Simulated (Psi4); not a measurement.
# MoCl2O2 (molybdenum dichloride dioxide): PBE/def2-SVP (core potential), part 2 of 2

Psi4 1.11. The steps go on from the part before.

## 3. The triplet: energy and gradient at UPBE/def2-SVP (core potential)

Input file job.dat:

```
memory 2.2 GB

molecule {
  0 3
  O
  Mo 1 1.662994
  O 2 1.662998 1 106.77238
  Cl 2 2.241655 1 109.56965 3 118.58062
  Cl 2 2.241605 1 109.56099 3 -118.57057
  units angstrom
  symmetry c1
  no_reorient
  no_com
}

set basis def2-SVP
set reference uks
set puream true
set e_convergence 1e-09
set d_convergence 1e-08
set scf_type pk
set dft_radial_points 99
set dft_spherical_points 590
set maxiter 100

e, wfn = gradient('pbe', return_wfn=True)
oeprop(wfn, 'DIPOLE', 'MAYER_INDICES', 'WIBERG_LOWDIN_INDICES')
print_variables()
```

On the command line:

```bash
$ psi4 -i job.dat -o job.out -n 1
```

job.out:

```text
Psi4 1.11 release

gradient() will perform analytic gradient computation.

   => Loading Basis Set <=

    Name: DEF2-SVP
    Role: ORBITAL
    Keyword: BASIS

    !!!  WARNING: ECP capability is in beta. Please check occupations closely.  !!!

         ---------------------------------------------------------
                                   SCF
                              UKS Reference
                        1 Threads,   2098 MiB Core
         ---------------------------------------------------------

  ==> Geometry <==

    Molecular point group: c1
    Full point group: C1

    Geometry (in Angstrom), charge = 0, multiplicity = 3:

       Center              X                  Y                   Z               Mass
    ------------   -----------------  -----------------  -----------------  -----------------
         O            0.000041206646    -0.226140404860    -1.831020431086    15.994914619570
         MO           0.000041206646    -0.226140404860    -0.168026431086    97.905404820000
         O            0.000041206646    -1.818392336223     0.311865364088    15.994914619570
         CL           1.854828727926     0.784308863933     0.582821532968    34.968852682000
         CL          -1.854981794055     0.784015239040     0.582485539501    34.968852682000

  Running in c1 symmetry.

  Rotational constants: A =      0.09191  B =      0.05664  C =      0.04593 [cm^-1]
  Rotational constants: A =   2755.52127  B =   1697.99672  C =   1376.90787 [MHz]
  Nuclear repulsion =  327.309704191782544

  Charge       = 0
  Multiplicity = 3
  Electrons    = 64
  Nalpha       = 33
  Nbeta        = 31

  ==> Algorithm <==

  SCF Algorithm Type is PK.
  DIIS enabled.
  MOM disabled.
  Fractional occupation disabled.
  Guess Type is SAD.
  Energy threshold   = 1.00e-09
  Density threshold  = 1.00e-08
  Integral threshold = 1.00e-12

  ==> Primary Basis <==

  Basis Set: DEF2-SVP
    Blend: DEF2-SVP
    Number of shells: 39
    Number of basis functions: 95
    Number of Cartesian functions: 104
    Spherical Harmonics?: true
    Max angular momentum: 3

  Core potential: DEF2-SVP
    Number of shells: 4
    Number of ECP primitives: 14
    Number of ECP core electrons: 28
    Max angular momentum: 3

  ==> DFT Potential <==

   => LibXC <=

    Version 7.1.2

   => Composite Functional: PBE <=

    PBE GGA Exchange-Correlation Functional

    Deriv               =              1
    GGA                 =           TRUE
    Meta                =          FALSE

    Exchange Hybrid     =          FALSE
    MP2 Hybrid          =          FALSE

   => Exchange Functionals <=

    1.0000     XC_GGA_X_PBE

   => Correlation Functionals <=

    1.0000     XC_GGA_C_PBE

   => LibXC Density Thresholds  <==

    XC_GGA_C_PBE:  1.00E-12
    XC_GGA_X_PBE:  1.00E-15

   => Molecular Quadrature <=

    Radial Scheme          =       TREUTLER
    Pruning Scheme         =           NONE
    Nuclear Scheme         =       TREUTLER

    Blocking Scheme        =         OCTREE
    BS radius alpha        =              1
    Pruning alpha          =              1
    Radial Points          =             99
    Spherical Points       =            590
    Total Points           =         279732
    Total Blocks           =           2175
    Max Points             =            256
    Max Functions          =             88
    Weights Tolerance      =       1.00E-15

  ==> Integral Setup <==

  Using in-core PK algorithm.
   Calculation information:
      Number of atoms:                   5
      Number of AO shells:              39
      Number of primitives:             79
      Number of atomic orbitals:       104
      Number of basis functions:        95

      Integral cutoff                 1.00e-12
      Number of threads:                 1

  Performing in-core PK
  Using 20798160 doubles for integral storage.
  We computed 247234 shell quartets total.
  Whereas there are 304590 unique shell quartets.

  ==> DiskJK: Disk-Based J/K Matrices <==

    J tasked:                  Yes
    K tasked:                   No
    wK tasked:                  No
    Memory [MiB]:             1015
    Schwarz Cutoff:          1E-12

  Cached 100.0% of DFT collocation blocks in 0.545 [GiB].

  Minimum eigenvalue in the overlap matrix is 1.2776062953E-02.
  Reciprocal condition number of the overlap matrix is 3.2155636813E-03.
    Using symmetric orthogonalization.

  ==> Pre-Iterations <==

  SCF Guess: Superposition of Atomic Densities via on-the-fly atomic UHF (no occupation information).

   -------------------------
    Irrep   Nso     Nmo
   -------------------------
     A         95      95
   -------------------------
    Total      95      95
   -------------------------

  ==> Iterations <==

                        Total Energy        Delta E     RMS |[F,P]|

   @UKS iter SAD: -1137.70864432381768   -1.13771e+03   0.00000e+00
   @UKS iter   1: -1137.28217624258082    4.26468e-01   1.54886e-02 ADIIS/DIIS
   @UKS iter   2: -1122.33093455637163    1.49512e+01   4.68914e-02 ADIIS/DIIS
   @UKS iter   3: -1137.75535123367695   -1.54244e+01   1.12823e-02 ADIIS/DIIS
   @UKS iter   4: -1137.96777997397430   -2.12429e-01   7.21395e-03 ADIIS/DIIS
   @UKS iter   5: -1138.09007526991968   -1.22295e-01   5.50865e-03 ADIIS/DIIS
   @UKS iter   6: -1138.16119067876048   -7.11154e-02   3.63663e-03 ADIIS/DIIS
   @UKS iter   7: -1138.10184964505106    5.93410e-02   4.40946e-03 ADIIS/DIIS
   @UKS iter   8: -1138.20497907559934   -1.03129e-01   1.72136e-03 ADIIS/DIIS
   @UKS iter   9: -1138.21067947581923   -5.70040e-03   1.18996e-03 ADIIS/DIIS
[... 1 line left out ...]
   @UKS iter  90: -1138.22240592295589   -1.98814e-04   3.93199e-05 DIIS
   @UKS iter  91: -1138.22240956109545   -3.63814e-06   3.15752e-05 DIIS
   @UKS iter  92: -1138.22241293724301   -3.37615e-06   1.98504e-05 DIIS
   @UKS iter  93: -1138.22241516015379   -2.22291e-06   4.46443e-06 DIIS
   @UKS iter  94: -1138.22241525479876   -9.46450e-08   2.25155e-06 DIIS
   @UKS iter  95: -1138.22241528202380   -2.72250e-08   6.56737e-07 DIIS
   @UKS iter  96: -1138.22241528423297   -2.20916e-09   3.38997e-07 DIIS
   @UKS iter  97: -1138.22241528482141   -5.88443e-10   1.24224e-07 DIIS
   @UKS iter  98: -1138.22241528491486   -9.34506e-11   1.00941e-08 DIIS
   @UKS iter  99: -1138.22241528491418    6.82121e-13   8.19105e-09 DIIS
  Energy and wave function converged.
[... 8 lines left out ...]
   @Spin Contamination Metric:   4.524078083E-03
   @S^2 Expected:                2.000000000E+00
   @S^2 Observed:                2.004524078E+00
   @S   Expected:                1.000000000E+00
   @S   Observed:                1.000000000E+00
[... 38 lines left out ...]
    Final Occupation by Irrep:
[... 6 lines left out ...]
  @UKS Final Energy: -1138.22241528491418
[... 3 lines left out ...]
    Nuclear Repulsion Energy =            327.3097041917825436
    One-Electron Energy =               -2244.9277826744082631
    Two-Electron Energy =                 860.4029883436367072
    DFT Exchange-Correlation Energy =     -81.0073251459252930
    Empirical Dispersion Energy =           0.0000000000000000
    VV10 Nonlocal Energy =                  0.0000000000000000
    Total Energy =                      -1138.2224152849141774
[... 23 lines left out ...]
 Dipole X            :          0.0025647           -0.0025812           -0.0000165
 Dipole Y            :        -13.3565301           13.4912880            0.1347579
 Dipole Z            :         -9.9241384           10.0242595            0.1001210
[... 97 lines left out ...]
    Weights Tolerance      =       1.00E-15
[... 10 lines left out ...]
	total time  =          4 seconds =       0.07 minutes

Properties will be evaluated at   0.000000,   0.000000,   0.000000 [a0]
OEProp: No title given, name of density matrix used for the following properties is 'SCF alpha density'

 Multipole Moments:

 ------------------------------------------------------------------------------------
     Multipole            Electronic (a.u.)      Nuclear  (a.u.)        Total (a.u.)
 ------------------------------------------------------------------------------------

 L = 1.  Multiply by 2.5417464519 to convert [e a0] to [Debye]
 Dipole X            :          0.0025647           -0.0025812           -0.0000165
 Dipole Y            :        -13.3565301           13.4912880            0.1347579
 Dipole Z            :         -9.9241384           10.0242595            0.1001210
 Magnitude           :                                                    0.1678807

 ------------------------------------------------------------------------------------

  Mayer Bond Indices:

  Total Bond Index:
  Irrep: 1 Size: 5 x 5

                 1                   2                   3                   4                   5

    1     0.00000000000000     1.86993737196676     0.15852222353539     0.12292219336766     0.17676103255972
    2     1.86993737196676     0.00000000000000     1.86991645986016     1.12634756791318     1.12639272187766
    3     0.15852222353539     1.86991645986016     0.00000000000000     0.17676254205055     0.12293105963001
    4     0.12292219336766     1.12634756791318     0.17676254205055     0.00000000000000     0.04444221925483
    5     0.17676103255972     1.12639272187766     0.12293105963001     0.04444221925483     0.00000000000000

  Alpha Contribution:
  Irrep: 1 Size: 5 x 5

                 1                   2                   3                   4                   5

    1     0.00000000000000     0.88059267564997     0.06086813362276     0.02950551207989     0.03294699355676
    2     0.88059267564997     0.00000000000000     0.88058530701489     0.51845226473132     0.51847130849598
    3     0.06086813362276     0.88058530701489     0.00000000000000     0.03294499165171     0.02950712670791
    4     0.02950551207989     0.51845226473132     0.03294499165171     0.00000000000000     0.00170708541421
    5     0.03294699355676     0.51847130849598     0.02950712670791     0.00170708541421     0.00000000000000

  Beta Contribution:
  Irrep: 1 Size: 5 x 5

                 1                   2                   3                   4                   5

    1     0.00000000000000     0.98934469631679     0.09765408991263     0.09341668128777     0.14381403900297
    2     0.98934469631679     0.00000000000000     0.98933115284527     0.60789530318186     0.60792141338168
    3     0.09765408991263     0.98933115284527     0.00000000000000     0.14381755039885     0.09342393292210
    4     0.09341668128777     0.60789530318186     0.14381755039885     0.00000000000000     0.04273513384062
    5     0.14381403900297     0.60792141338168     0.09342393292210     0.04273513384062     0.00000000000000

  Atomic Valences:

 #  #
 Irrep: 1
      1:    2.328142821429530
      2:    5.992594121617763
      3:    2.328132285076110
      4:    1.470474522586227
      5:    1.470527033322222

  Wiberg Bond Indices using Orthogonal Lowdin Orbitals:

  Total Bond Index:
  Irrep: 1 Size: 5 x 5

                 1                   2                   3                   4                   5

    1     0.00000000000000     2.45304686259210     0.16040742001998     0.12999784329717     0.18910023167334
    2     2.45304686259210     0.00000000000000     2.45302560942119     1.66441405447939     1.66447750788619
    3     0.16040742001998     2.45302560942119     0.00000000000000     0.18909860887985     0.13000919735030
    4     0.12999784329717     1.66441405447939     0.18909860887985     0.00000000000000     0.05355278400225
    5     0.18910023167334     1.66447750788619     0.13000919735030     0.05355278400225     0.00000000000000

  Alpha Contribution:
  Irrep: 1 Size: 5 x 5

                 1                   2                   3                   4                   5

    1     0.00000000000000     1.18869218731917     0.06447196287804     0.03710254616242     0.04150224847203
    2     1.18869218731917     0.00000000000000     1.18868522702181     0.79808200963510     0.79811172691510
    3     0.06447196287804     1.18868522702181     0.00000000000000     0.04149859159754     0.03710511761969
    4     0.03710254616242     0.79808200963510     0.04149859159754     0.00000000000000     0.00663747105358
    5     0.04150224847203     0.79811172691510     0.03710511761969     0.00663747105358     0.00000000000000

  Beta Contribution:
  Irrep: 1 Size: 5 x 5

                 1                   2                   3                   4                   5

    1     0.00000000000000     1.26435467527293     0.09593545714194     0.09289529713475     0.14759798320131
    2     1.26435467527293     0.00000000000000     1.26434038239938     0.86633204484429     0.86636578097109
    3     0.09593545714194     1.26434038239938     0.00000000000000     0.14760001728231     0.09290407973061
    4     0.09289529713475     0.86633204484429     0.14760001728231     0.00000000000000     0.04691531294867
    5     0.14759798320131     0.86636578097109     0.09290407973061     0.04691531294867     0.00000000000000

  Atomic Valences:

 #  #
 Irrep: 1
      1:    2.932552357582585
      2:    8.234964034378871
      3:    2.932540835671323
      4:    2.037063290658654
      5:    2.037139720912075

  Variable Map:
  ----------------------------------------------------------------------------
  "CURRENT ENERGY"              =>   -1138.222415284914
  "CURRENT REFERENCE ENERGY"    =>   -1138.222415284914
  "DD SOLVATION ENERGY"         =>       0.000000000000
  "DFT FUNCTIONAL TOTAL ENERGY" =>   -1138.222415284914
  "DFT TOTAL ENERGY"            =>   -1138.222415284914
  "DFT VV10 ENERGY"             =>       0.000000000000
  "DFT XC ENERGY"               =>     -81.007325145925
  "GRID ELECTRONS ALPHA"        =>      32.999998760596
  "GRID ELECTRONS BETA"         =>      30.999999188855
  "GRID ELECTRONS TOTAL"        =>      63.999997949451
  "NUCLEAR REPULSION ENERGY"    =>     327.309704191783
  "ONE-ELECTRON ENERGY"         =>   -2244.927782674408
  "PCM POLARIZATION ENERGY"     =>       0.000000000000
  "PE ENERGY"                   =>       0.000000000000
  "SCF ITERATION ENERGY"        =>   -1138.222415284914
  "SCF ITERATIONS"              =>      99.000000000000
  "SCF TOTAL ENERGY"            =>   -1138.222415284914
  "TWO-ELECTRON ENERGY"         =>     860.402988343637
  "XC GRID RADIAL POINTS"       =>      99.000000000000
  "XC GRID SPHERICAL POINTS"    =>     590.000000000000
  "XC GRID TOTAL POINTS"        =>  279732.000000000000

  Array Variable Map:
  ----------------------------------------------------------------------------
  "CURRENT DIPOLE"              =>      -0.000016528258 ... 0.100121038872 1 by 3
  "CURRENT GRADIENT"            =>      -0.000619066704 ... -0.013650061538 5 by 3
  "DFT TOTAL GRADIENT"          =>      -0.000619066704 ... -0.013650061538 5 by 3
  "DIPOLE"                      =>      -0.000016528258 ... 0.100121038872 1 by 3
  "SCF DIPOLE"                  =>      -0.000016528258 ... 0.100121038872 1 by 3
  "SCF TOTAL ENERGIES"          =>   -1137.708644323818 ... -1138.222415284914 1 by 100
  "SCF TOTAL GRADIENT"          =>      -0.000619066704 ... -0.013650061538 5 by 3

    Psi4 run time: 0:01:11.70
```

It took 73 s on 1 thread of Intel Xeon 6975P-C (Granite Rapids), shared host; peak memory 0.94 GiB.

## 4. Summary of results

This closing draws on all 2 parts.

Level: PBE/def2-SVP (core potential).

| quantity | value |
| --- | --- |
| singlet: total energy | -1138.36813 Eh |
| singlet: dipole moment | 1.18 D |
| singlet: HOMO energy | -8.29 eV |
| singlet: LUMO energy | -4.34 eV |
| singlet: HOMO–LUMO gap | 3.95 eV |
| triplet: total energy | -1138.22242 Eh |
| triplet: dipole moment | 0.43 D |
| triplet: HOMO energy (highest over α and β) | -4.21 eV |
| triplet: ⟨S²⟩ | 2.005 |
| triplet: largest force on an atom | 5.023 eV/Å |
| vertical energy of the triplet above the singlet | 3.965 eV |

**Reading.** At this shape the triplet lies 3.97 eV (91 kcal/mol) above the singlet.
